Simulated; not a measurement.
# HgTe (rocksalt type): optics runs under varied settings

Which of these optics inputs for HgTe (rocksalt type) end well? Each is run as it stands.

Method: plane waves, PAW; the settings change from run to run, as each input shows.

**1. Starting point**

Symmetry: Fm-3m, No. 225, cubic system. Conventional cell: a = 6.087 Å, b = 6.087 Å, c = 6.087 Å, α = 90.00°, β = 90.00°, γ = 90.00°. Hg (site symmetry m-3m) is surrounded by 6 Te at 3.04 Å. Te (site symmetry m-3m) has 6 Hg at 3.04 Å as nearest neighbours.

Structure file:

```
CELL_PARAMETERS angstrom
0.00000 3.04345 3.04345
3.04345 0.00000 3.04345
3.04345 3.04345 0.00000
ATOMIC_POSITIONS crystal
Hg 0.00000 0.00000 0.00000
Te 0.50000 0.50000 0.50000
```

Cell and atoms come from an earlier r2SCAN relaxation. No run includes spin-orbit coupling, which matters for Hg, Te.

For scale, an earlier run with the standard settings (PBE, 6×6×6, gaussian width 0.1 eV, scissors 0 eV) gave tallest peak of ε₂: 43.8 at 0.20 eV.

**2. Input 1**

Input file input.yaml:

```yaml
crystal:
  lattice:
    - [0.0, 3.0434522825, 3.0434522825]
    - [3.0434522825, 0.0, 3.0434522825]
    - [3.0434522825, 3.0434522825, 0.0]
  atoms:
    - { symbol: Hg, position: [0.0, 0.0, 0.0] }
    - { symbol: Te, position: [0.5, 0.5, 0.5] }
kpoints:
  mp_grid: { grid: [4, 4, 4] }
hamiltonian:
  xc: r2scan
scf:
  occupations: { method: fermi_dirac, width: 0.02 }
output:
  optics:
    e_range: [0.5, 30]
    de: 40
    sigma: 0.15
    scissors: 0
    scheme: gaussian
    drude_damping: 0.1
    bands: { spectra_wanted_up_to: 30 }
```

Launch:

```sh
$ dft run input.yaml --threads 4 --pin off --max-ram 3686MiB --backend cpu --events-out ev --progress --plain --runs-dir out
```

The log of the run:

```text
Warning: RAYON_NUM_THREADS=4 ignored (pool sized by the plan → 4); use --threads N
Engine: dft, aarch64-unknown-linux-gnu
Pseudopotentials: kind: paw
Pseudopotential: Hg, paw, valence charge 20, recommended cutoff 500 eV (meta_gga), Hg.paw
Pseudopotential: Te, paw, valence charge 16, recommended cutoff 500 eV (meta_gga), Te.paw
Functional definition: r2SCAN
  parameter k0 = 0.174
  parameter k1 = 0.065
  parameter a1 = 4.9479
  exchange = r2scan_x(k0 = k0, k1 = k1, a1 = a1)
  correlation = r2scan_c
Crystal: 2 atoms, lattice volume = 56.381 Å³
Basis set: ecut = 500 eV, 1459 PW (Γ), exchange–correlation on 128×128×128 points (64 copies of the dense FFT grid, shifted against one another)
Bands: 22, of which v1, the nominal top of the filled ones, is band 18 counted from 1 (17 counted from 0)
Symmetry: 48 space group operations
Space group: Fm-3m (ITA 225), of the structure as read, at distance tolerance 3.8e-5 Å
k-points: 8 of 64
Non-local potential: Hg, projectors of the file, l = 0: 3, l = 1: 2, l = 2: 2, l = 3: 1
Non-local potential: Te, projectors of the file, l = 0: 2, l = 1: 2, l = 2: 2, l = 3: 2
PAW form: soft (Blöchl's): semilocal exchange-correlation on the pseudo side does not see the compensation charge
PAW frozen core: Hg, regenerated for the run's functional (the file was generated under x = pbe(κ = 0.804, μ = 0.2195149727645171), c = pbe(β = 0.06672455060314922))
PAW frozen core: Te, regenerated for the run's functional (the file was generated under x = pbe(κ = 0.804, μ = 0.2195149727645171), c = pbe(β = 0.06672455060314922))
PAW one-centre angular grid: Hg, 590 points (default); XC on 160 Gauss nodes
PAW one-centre angular grid: Te, 590 points (default); XC on 160 Gauss nodes
Initial density: superposition of atomic densities (neutral atoms: chi_scale 0, normalization atom), corrected by the library's trained network
Initial wavefunctions: pseudopotential atomic-orbital guess
Functional: x = r2scan, c = r2scan; τ floored in thin density (d = 2e-4 eV/Å³)
SCF iter   1: F=—  HF=-20822.580040 eV  |F-HF|=—  |Δ(HF+E_count)|=         —  Δρ=8.77e-3  dr2=3.13e-2  dr2_τ=1.60e-2  ethr=1.77e-3  ⟨swp⟩=6.2  Hψ=832  notcnv=0
preconditioner: auto → LDOS  [metal: Δε(μ)=0.000 eV  Ē_g=11.150 eV  σ=0.020 eV  W_gap=0.00  n_scr=14 (ndim 8)  ℏωp=21.0 eV  f_vac=0.028  D(μ)=3.13/eV (n_scr^D=26)  β→1.0]
SCF iter   2: F=—  HF=-20822.581586 eV  |F-HF|=—  |Δ(HF+E_count)|=   1.55e-3  Δρ=2.44e-3  dr2=2.24e-3  dr2_τ=4.00e-4  ethr=8.69e-5  ⟨swp⟩=2.8  Hψ=350  notcnv=0
SCF iter   3: F=—  HF=-20822.583129 eV  |F-HF|=—  |Δ(HF+E_count)|=   1.54e-3  Δρ=8.21e-4  dr2=6.53e-4  dr2_τ=3.47e-5  ethr=6.22e-6  ⟨swp⟩=2.0  Hψ=344  notcnv=0
SCF iter   4: F=—  HF=-20822.583098 eV  |F-HF|=—  |Δ(HF+E_count)|=   3.08e-5  Δρ=4.91e-4  dr2=1.73e-4  dr2_τ=2.23e-6  ethr=1.81e-6  ⟨swp⟩=2.4  Hψ=272  notcnv=0
SCF iter   5: F=—  HF=-20822.583078 eV  |F-HF|=—  |Δ(HF+E_count)|=   2.05e-5  Δρ=1.93e-4  dr2=3.45e-5  dr2_τ=4.01e-7  ethr=4.82e-7  ⟨swp⟩=2.4  Hψ=243  notcnv=0
SCF iter   6: F=—  HF=-20822.583050 eV  |F-HF|=—  |Δ(HF+E_count)|=   2.77e-5  Δρ=6.66e-5  dr2=2.78e-6  dr2_τ=6.47e-8  ethr=9.57e-8  ⟨swp⟩=2.0  Hψ=290  notcnv=0
SCF iter   7: F=—  HF=-20822.583057 eV  |F-HF|=—  |Δ(HF+E_count)|=   6.45e-6  Δρ=1.00e-5  dr2=3.68e-8  dr2_τ=1.80e-9  ethr=7.73e-9  ⟨swp⟩=2.0  Hψ=290  notcnv=0
SCF iter   8: F=—  HF=-20822.583057 eV  |F-HF|=—  |Δ(HF+E_count)|=   5.20e-8  Δρ=8.77e-7  dr2=2.09e-10  dr2_τ=3.85e-11  ethr=1.02e-10  ⟨swp⟩=2.1  Hψ=251  notcnv=0
SCF iter   9: F=-20822.583057 eV  HF=-20822.583057 eV  |F-HF|=2.18e-11  |Δ(HF+E_count)|=  6.62e-10  Δρ=1.33e-7  dr2=6.57e-12  dr2_τ=7.41e-13  ethr=1.00e-12  ⟨swp⟩=2.0  Hψ=620  notcnv=0
SCF 1 converged in 9 iterations: F = -20822.583057 eV  dr2 = 6.57e-12
NSCF: frozen V_eff on 8 k-points
Optics k sum: 0 of 8 k-points
[...]
SCF converged after 9 iterations
Free energy (F): -20822.583057 eV
Harris-Foulkes:  -20822.583057 eV  (|F-HF|=2.18e-11)
Internal energy: -20822.579589 eV  (E = F + TS)
E sigma→0 (E₀):  -20822.581323 eV
Entropy (-TS):   -0.003468 eV (-1.734 meV/atom)
Fermi energy:    11.368706 eV
--- Per-component energies (eV) ---
  E_band       = -708.058710
  E_kinetic    = 783.786007
  E_local      = -3984.598487  (includes V_loc(G=0)·N_el)
  E_nonlocal   = -235.325996
  E_hartree    = 1976.956636
  E_xc         = -322.908603
  E_vxc        = -400.609650  (∫ρ·V_xc dr)
  E_paw        = -14658.093568  (= ΣΔE_a)
  E_vpaw       = -851.882171  (= ΣTr[D̂ρ^β])
  E_aug_tail   = 0.000310  (compensation charges beyond the density's cutoff)
  E_vtau       = 26.658070  (kinetic-family band-sum trace: ∫τ·v_τ [+ j·A + Jᵃ·Aᵃ] dr)
  E_ewald      = -4382.531815
  E_core_change = 0.135928  (= ΣΔE_core)
  E_smearing   = -0.003468  (= −TS)
  E_closure    = -0.000000  (closes the sum)
  Σ components = -20822.583057   (vs F -20822.583057, Δ=0.00e0)
--- Band table (eV; the first three rows and the last of 8) ---
  k-point 0: bands = ["-106.1111", "-53.9587", "-53.9587", "-53.9587", "-26.2024", "-26.2024", "-26.1970", "-26.1970", "-26.1970", "-1.3680", "3.9242", "3.9242", "3.9808", "3.9808", "3.9808", "10.3251", "10.3251", "10.3251", "10.4808", "19.2109", "19.2109", "19.2109"]
  k-point 1: bands = ["-106.1110", "-53.9589", "-53.9588", "-53.9588", "-26.2020", "-26.2020", "-26.1966", "-26.1963", "-26.1963", "-0.8228", "3.7411", "3.7411", "3.8928", "4.0591", "4.0591", "6.8623", "10.7927", "10.7927", "13.4830", "16.1481", "16.8183", "16.8183"]
  k-point 2: bands = ["-106.1110", "-53.9591", "-53.9588", "-53.9588", "-26.2018", "-26.2018", "-26.1963", "-26.1957", "-26.1957", "-0.0364", "3.5448", "3.5679", "3.5679", "4.1452", "4.1452", "5.2880", "11.3687", "11.3687", "14.1149", "15.0632", "15.3201", "15.3201"]
  k-point 7: bands = ["-106.1110", "-53.9590", "-53.9590", "-53.9589", "-26.2026", "-26.2014", "-26.1961", "-26.1961", "-26.1947", "-0.1089", "3.7024", "3.9708", "3.9708", "4.2183", "4.7581", "6.6469", "7.6693", "7.6693", "13.0267", "16.2074", "18.2760", "18.2760"]
```

It took 13 s on 4 threads of Arm Neoverse V1, shared host; peak memory 0.9 GiB.

**Diagnosis.** The run ended without an error, but left no usable result. The energy step is wider than the whole range. Cure: take a step of about 0.05 eV.

**3. Input 2**

input.yaml: that of step 2 with these lines changed.

```diff
@@ -11,3 +11,3 @@
 hamiltonian:
-  xc: r2scan
+  xc: pbe
 scf:
@@ -16,5 +16,5 @@
   optics:
-    e_range: [0.5, 30]
-    de: 40
-    sigma: 0.15
+    e_range: [0, 6]
+    de: 0.05
+    sigma: 0.03
     scissors: 0
@@ -22,2 +22,3 @@
     drude_damping: 0.1
-    bands: { spectra_wanted_up_to: 30 }
+    bands: { spectra_wanted_up_to: 6 }
+    kdotp_interpolation: "off"
```

Launch:

```sh
$ dft run input.yaml --threads 4 --pin off --max-ram 3686MiB --backend cpu --events-out ev --progress --plain --runs-dir out
```

The log of the run:

```text
Warning: RAYON_NUM_THREADS=4 ignored (pool sized by the plan → 4); use --threads N
[... 2 set-up lines as earlier in the session ...]
Pseudopotential: Hg, paw, valence charge 20, recommended cutoff 420 eV (normal), Hg.paw
Pseudopotential: Te, paw, valence charge 16, recommended cutoff 420 eV (normal), Te.paw
Functional definition: PBE
  parameter kappa = 0.804
  parameter beta = 0.06672455060314922
  exchange = pbe_x(kappa = kappa, mu = beta*pi^2/3)
  correlation = pbe_c(beta = beta)
Crystal: 2 atoms, lattice volume = 56.381 Å³
Basis set: ecut = 420 eV, 1067 PW (Γ)
Bands: 22, of which v1, the nominal top of the filled ones, is band 18 counted from 1 (17 counted from 0)
[... 2 set-up lines as earlier in the session ...]
k-points: 8 of 64
[... 3 set-up lines as earlier in the session ...]
PAW one-centre angular grid: Hg, 590 points (default); XC on 64 Gauss nodes
PAW one-centre angular grid: Te, 590 points (default); XC on 64 Gauss nodes
[... 2 set-up lines as earlier in the session ...]
Functional: x = pbe(κ = 0.804, μ = 0.2195149727645171), c = pbe(β = 0.06672455060314922)
SCF iter   1: F=—  HF=-20793.252595 eV  |F-HF|=—  |Δ(HF+E_count)|=         —  Δρ=4.35e-3  dr2=2.01e-2  ethr=1.77e-3  ⟨swp⟩=6.1  Hψ=821  notcnv=0
preconditioner: auto → LDOS  [insulator: Δε(μ)=0.222 eV  Ē_g=10.454 eV  σ=0.020 eV  W_gap=0.50  n_scr=14 (ndim 8)  ℏωp=21.0 eV  f_vac=0.026  D(μ)=3.18/eV (n_scr^D=26)  ε∞_Penn≈5.0  β→1.0]
SCF iter   2: F=—  HF=-20793.247812 eV  |F-HF|=—  |Δ(HF+E_count)|=   4.78e-3  Δρ=3.05e-3  dr2=5.76e-3  ethr=5.58e-5  ⟨swp⟩=2.9  Hψ=357  notcnv=0
SCF iter   3: F=—  HF=-20793.247138 eV  |F-HF|=—  |Δ(HF+E_count)|=   6.74e-4  Δρ=1.28e-3  dr2=2.00e-3  ethr=1.60e-5  ⟨swp⟩=2.0  Hψ=281  notcnv=0
SCF iter   4: F=—  HF=-20793.246526 eV  |F-HF|=—  |Δ(HF+E_count)|=   6.12e-4  Δρ=5.05e-4  dr2=1.37e-4  ethr=5.56e-6  ⟨swp⟩=2.0  Hψ=262  notcnv=0
SCF iter   5: F=—  HF=-20793.246470 eV  |F-HF|=—  |Δ(HF+E_count)|=   5.59e-5  Δρ=7.14e-5  dr2=4.07e-6  ethr=3.79e-7  ⟨swp⟩=2.1  Hψ=311  notcnv=0
SCF iter   6: F=—  HF=-20793.246477 eV  |F-HF|=—  |Δ(HF+E_count)|=   7.56e-6  Δρ=2.45e-5  dr2=4.38e-7  ethr=1.13e-8  ⟨swp⟩=2.0  Hψ=290  notcnv=0
SCF iter   7: F=—  HF=-20793.246471 eV  |F-HF|=—  |Δ(HF+E_count)|=   6.42e-6  Δρ=4.25e-6  dr2=5.02e-9  ethr=1.22e-9  ⟨swp⟩=2.0  Hψ=290  notcnv=0
SCF iter   8: F=—  HF=-20793.246471 eV  |F-HF|=—  |Δ(HF+E_count)|=   1.05e-8  Δρ=7.61e-7  dr2=2.32e-10  ethr=1.39e-11  ⟨swp⟩=2.0  Hψ=312  notcnv=0
SCF iter   9: F=-20793.246471 eV  HF=-20793.246471 eV  |F-HF|=3.64e-12  |Δ(HF+E_count)|=  3.64e-11  Δρ=5.09e-8  dr2=1.59e-12  ethr=1.00e-12  ⟨swp⟩=1.9  Hψ=664  notcnv=0
SCF 1 converged in 9 iterations: F = -20793.246471 eV  dr2 = 1.59e-12
NSCF: frozen V_eff on 8 k-points
SCF converged after 9 iterations
Free energy (F): -20793.246471 eV
Harris-Foulkes:  -20793.246471 eV  (|F-HF|=3.64e-12)
Internal energy: -20793.241676 eV  (E = F + TS)
E sigma→0 (E₀):  -20793.244074 eV
Entropy (-TS):   -0.004795 eV (-2.397 meV/atom)
Fermi energy:    11.586284 eV
--- Per-component energies (eV) ---
  E_band       = -673.341128
  E_kinetic    = 784.182518
  E_local      = -3979.686846  (includes V_loc(G=0)·N_el)
  E_nonlocal   = -237.262273
  E_hartree    = 1973.373368
  E_xc         = -344.566701
  E_vxc        = -366.276370  (∫ρ·V_xc dr)
  E_paw        = -14606.750690  (= ΣΔE_a)
  E_vpaw       = -821.045619  (= ΣTr[D̂ρ^β])
  E_aug_tail   = 0.000763  (compensation charges beyond the density's cutoff)
  E_ewald      = -4382.531815
  E_smearing   = -0.004795  (= −TS)
  E_closure    = 0.000000  (closes the sum)
  Σ components = -20793.246471   (vs F -20793.246471, Δ=0.00e0)
--- Band table (eV; the first three rows and the last of 8) ---
  k-point 0: bands = ["-103.5367", "-51.9929", "-51.9929", "-51.9929", "-25.2000", "-25.2000", "-25.1982", "-25.1982", "-25.1982", "-0.7520", "4.4338", "4.4338", "4.4823", "4.4823", "4.4823", "10.3248", "10.5940", "10.5940", "10.5940", "18.9606", "18.9606", "18.9606"]
  k-point 1: bands = ["-103.5367", "-51.9931", "-51.9930", "-51.9930", "-25.1998", "-25.1998", "-25.1979", "-25.1977", "-25.1977", "-0.2312", "4.2608", "4.2608", "4.3909", "4.5626", "4.5626", "7.1172", "11.0368", "11.0368", "13.3619", "15.9553", "16.6260", "16.6260"]
  k-point 2: bands = ["-103.5367", "-51.9933", "-51.9930", "-51.9930", "-25.1997", "-25.1997", "-25.1977", "-25.1970", "-25.1970", "0.5185", "4.0191", "4.0971", "4.0971", "4.6507", "4.6507", "5.6711", "11.5906", "11.5906", "13.8796", "14.9755", "15.1832", "15.1832"]
  k-point 7: bands = ["-103.5367", "-51.9932", "-51.9932", "-51.9931", "-25.2003", "-25.1992", "-25.1975", "-25.1975", "-25.1963", "0.4695", "4.2257", "4.4699", "4.4699", "4.7247", "5.2051", "6.9050", "7.9742", "7.9742", "13.1022", "15.9576", "18.0486", "18.0486"]
```

Wall time 3.3 s (4 threads of Arm Neoverse V1, shared host); peak memory 0.34 GiB.

From the head of optics.tsv:

```
# drude_damping_ev = 1e-1
# drude_plasma_energy_squared_ev2(xx yy zz xy xz yz) = 32.452021 32.452021 32.452021 -0.000000 0.000000 -0.000000
# drude_plasma_energy_ev(xx yy zz) = 5.696668 5.696668 5.696668
# f_sum_n_eff(xx yy zz) = 15.212595 15.212595 15.212595 of n_electrons = 36.000000
# n_bands = 27
# n_bands_set_by = photon_energy
# valid_up_to_ev = 11.413109
```

The dielectric function from optics.tsv (isotropic), one row in 8 (narrow peaks fall between the rows):

```tsv
E (eV)	ε₂ xx	ε₁ xx
0.05	5192.30	-2551.40
0.45	33.94	-105.20
0.85	5.21	12.89
1.25	1.65	69.36
1.65	712.20	-722.66
2.05	299.33	-176.56
2.45	0.38	-67.81
2.85	0.14	-34.54
3.25	0.09	-16.07
3.65	1.62	-32.35
4.05	0.05	-3.19
4.45	0.04	-4.70
4.85	0.45	-7.15
5.25	0.02	-4.68
5.65	0.93	-23.65
```

(Continued in part 2 of 2.)
